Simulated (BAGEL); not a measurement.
# C2F5 (pentafluoroethyl) at UHF/3-21G (density fitting with cc-pvqz-jkfit)

Aim: the vertical ionisation energy of C2F5 (pentafluoroethyl) at UHF/3-21G (density fitting with cc-pvqz-jkfit), from 2 runs. 

The results are computed with BAGEL 1.2.2.

**1. Starting point**

C2F5 has 7 atoms, charge 0, and is taken as a doublet. SMILES: `F[C](F)C(F)(F)F`. The coordinates come from a PBE0-D4/def2-TZVP relaxation.

Bond lengths: F1–C2 1.312 Å, C2–F3 1.312 Å, C2–C4 1.514 Å, C4–F5 1.327 Å, C4–F6 1.327 Å, C4–F7 1.338 Å. Angles: F1–C2–F3 112.2°, F1–C2–C4 114.4°, F3–C2–C4 114.4°, C2–C4–F5 109.8°, C2–C4–F6 109.7°, C2–C4–F7 111.6°, F5–C4–F6 109.4°, F5–C4–F7 108.1°, F6–C4–F7 108.1°.

**2. A single-point energy at UHF/3-21G (density fitting with cc-pvqz-jkfit)**

File calc.json:

```json
{ "bagel": [

{
  "title": "molecule",
  "basis": "3-21g",
  "df_basis": "cc-pvqz-jkfit",
  "angstrom": true,
  "geometry": [
    { "atom": "F", "xyz": [       1.561030,      -0.846020,       0.512950 ] },
    { "atom": "C", "xyz": [       0.322010,      -0.468420,       0.723150 ] },
    { "atom": "F", "xyz": [      -0.464130,      -1.481230,       1.002660 ] },
    { "atom": "C", "xyz": [      -0.228340,       0.480800,      -0.320510 ] },
    { "atom": "F", "xyz": [       0.577960,       1.527090,      -0.444820 ] },
    { "atom": "F", "xyz": [      -1.434800,       0.896110,       0.043240 ] },
    { "atom": "F", "xyz": [      -0.333720,      -0.108340,      -1.516660 ] }
  ]
},

{ "title": "uhf", "nopen": 1 },

{ "title": "print", "file": "orbitals.molden", "orbitals": true }

]}
```

The run is started by

```
$ BAGEL_NUM_THREADS=1 BAGEL calc.json > calc.out
```

What it wrote:

```text
* using 1 threads per process

  ===============================================================
  ===============================================================

  *** Geometry ***

  { "atom" : "F", "xyz" : [      2.949919,     -1.598746,      0.969335 ] },
  { "atom" : "C", "xyz" : [      0.608511,     -0.885186,      1.366555 ] },
  { "atom" : "F", "xyz" : [     -0.877079,     -2.799119,      1.894753 ] },
  { "atom" : "C", "xyz" : [     -0.431500,      0.908580,     -0.605676 ] },
  { "atom" : "F", "xyz" : [      1.092186,      2.885782,     -0.840588 ] },
  { "atom" : "F", "xyz" : [     -2.711379,      1.693402,      0.081712 ] },
  { "atom" : "F", "xyz" : [     -0.630639,     -0.204733,     -2.866072 ] },

  Number of auxiliary basis functions:      742

  Since a DF basis is specified, we compute 2- and 3-index integrals:
    o Being stored without compression. Storage requirement is 0.024 GB

  Number of basis functions:       63
  Number of electrons      :       57

    * METHOD: MOLECULE                             0.28

  *** Open-shell HF ***

  === Nuclear Repulsion ===
   346.1120023625

      * DIIS with orbital gradients will be used.

  === UHF iteration (3-21g) ===
      0       -569.45050425          0.06318165           0.12
      1       -569.66528877          0.04017646           0.12
      2       -569.73527842          0.02407480           0.12
      3       -569.77110174          0.00136126           0.12
      4       -569.77186908          0.00044461           0.12
      5       -569.77198593          0.00016372           0.11
      6       -569.77201856          0.00007557           0.11
      7       -569.77202767          0.00002620           0.11
      8       -569.77203015          0.00000683           0.12
      9       -569.77203048          0.00000335           0.12
     10       -569.77203057          0.00000172           0.12
     11       -569.77203059          0.00000080           0.12
     12       -569.77203060          0.00000028           0.12
     13       -569.77203060          0.00000013           0.12
     14       -569.77203060          0.00000006           0.12
     15       -569.77203060          0.00000003           0.12
     16       -569.77203060          0.00000001           0.12
     17       -569.77203060          0.00000001           0.12
    * SCF iteration converged.

    * S^2 (UHF) is 0.7558

    * Permanent dipole moment:
           (   -0.049736,    -0.062373,    -0.285270) a.u.

    * METHOD: UHF                                  2.20

    * METHOD: PRINT                                0.01

  ===============================================================
```

Wall time 2.6 s (1 thread of AMD EPYC 9R45 (Zen 5), shared host).

**3. The singlet cation, same level**

File calc.json:

```json
{ "bagel": [

{
  "title": "molecule",
  "basis": "3-21g",
  "df_basis": "cc-pvqz-jkfit",
  "angstrom": true,
  "geometry": [
    { "atom": "F", "xyz": [    1.561030,   -0.846020,    0.512950 ] },
    { "atom": "C", "xyz": [    0.322010,   -0.468420,    0.723150 ] },
    { "atom": "F", "xyz": [   -0.464130,   -1.481230,    1.002660 ] },
    { "atom": "C", "xyz": [   -0.228340,    0.480800,   -0.320510 ] },
    { "atom": "F", "xyz": [    0.577960,    1.527090,   -0.444820 ] },
    { "atom": "F", "xyz": [   -1.434800,    0.896110,    0.043240 ] },
    { "atom": "F", "xyz": [   -0.333720,   -0.108340,   -1.516660 ] }
  ]
},
{ "title": "hf", "charge": 1 },
{ "title": "print", "file": "orbitals.molden", "orbitals": true }

]}
```

The run is started by

```
$ BAGEL_NUM_THREADS=1 BAGEL calc.json > calc.out
```

What it wrote:

```text
* using 1 threads per process

  ===============================================================
  ===============================================================

  *** Geometry ***

  { "atom" : "F", "xyz" : [      2.949919,     -1.598746,      0.969335 ] },
  { "atom" : "C", "xyz" : [      0.608511,     -0.885186,      1.366555 ] },
  { "atom" : "F", "xyz" : [     -0.877079,     -2.799119,      1.894753 ] },
  { "atom" : "C", "xyz" : [     -0.431500,      0.908580,     -0.605676 ] },
  { "atom" : "F", "xyz" : [      1.092186,      2.885782,     -0.840588 ] },
  { "atom" : "F", "xyz" : [     -2.711379,      1.693402,      0.081712 ] },
  { "atom" : "F", "xyz" : [     -0.630639,     -0.204733,     -2.866072 ] },

  Number of auxiliary basis functions:      742

  Since a DF basis is specified, we compute 2- and 3-index integrals:
    o Being stored without compression. Storage requirement is 0.024 GB

  Number of basis functions:       63
  Number of electrons      :       57

    * METHOD: MOLECULE                             0.27

  *** RHF ***

  === Nuclear Repulsion ===
   346.1120023625

      * DIIS with orbital gradients will be used.

  === RHF iteration (3-21g) ===
      0       -568.91250775          0.03717580           0.06
      1       -569.15014934          0.02895314           0.05
      2       -569.35348208          0.00234118           0.05
      3       -569.35633071          0.00110350           0.05
      4       -569.35691572          0.00031342           0.06
      5       -569.35700339          0.00009030           0.06
      6       -569.35701356          0.00003045           0.06
      7       -569.35701473          0.00001299           0.05
      8       -569.35701494          0.00000535           0.05
      9       -569.35701497          0.00000204           0.05
     10       -569.35701497          0.00000085           0.05
     11       -569.35701497          0.00000036           0.05
     12       -569.35701497          0.00000013           0.06
     13       -569.35701497          0.00000006           0.05
     14       -569.35701497          0.00000002           0.05
     15       -569.35701497          0.00000001           0.05
     16       -569.35701497          0.00000001           0.05
    * SCF iteration converged.

    * Permanent dipole moment:
           (   -0.548285,     0.694706,    -1.363769) a.u.

    * METHOD: HF                                   1.02

    * METHOD: PRINT                                0.01

  ===============================================================
```

It took 1.5 s on 1 thread of AMD EPYC 9R45 (Zen 5), shared host.

**4. What came out**

Level: UHF/3-21G (density fitting with cc-pvqz-jkfit).

```
                                          quantity          value
                        doublet C2F5: total energy  -569.77203 Eh
                       doublet C2F5: dipole moment         0.75 D
                                doublet C2F5: ⟨S²⟩          0.756
                      singlet cation: total energy  -569.35701 Eh
                       singlet cation: HOMO energy      -24.22 eV
                       singlet cation: LUMO energy       -9.79 eV
                     singlet cation: HOMO–LUMO gap       14.43 eV
vertical ionisation energy (to the singlet cation)      11.293 eV
```

**Reading.** The vertical ionisation energy comes to 11.29 eV (260 kcal/mol). Only the singlet of the ionised species was computed; a triplet could lie lower.
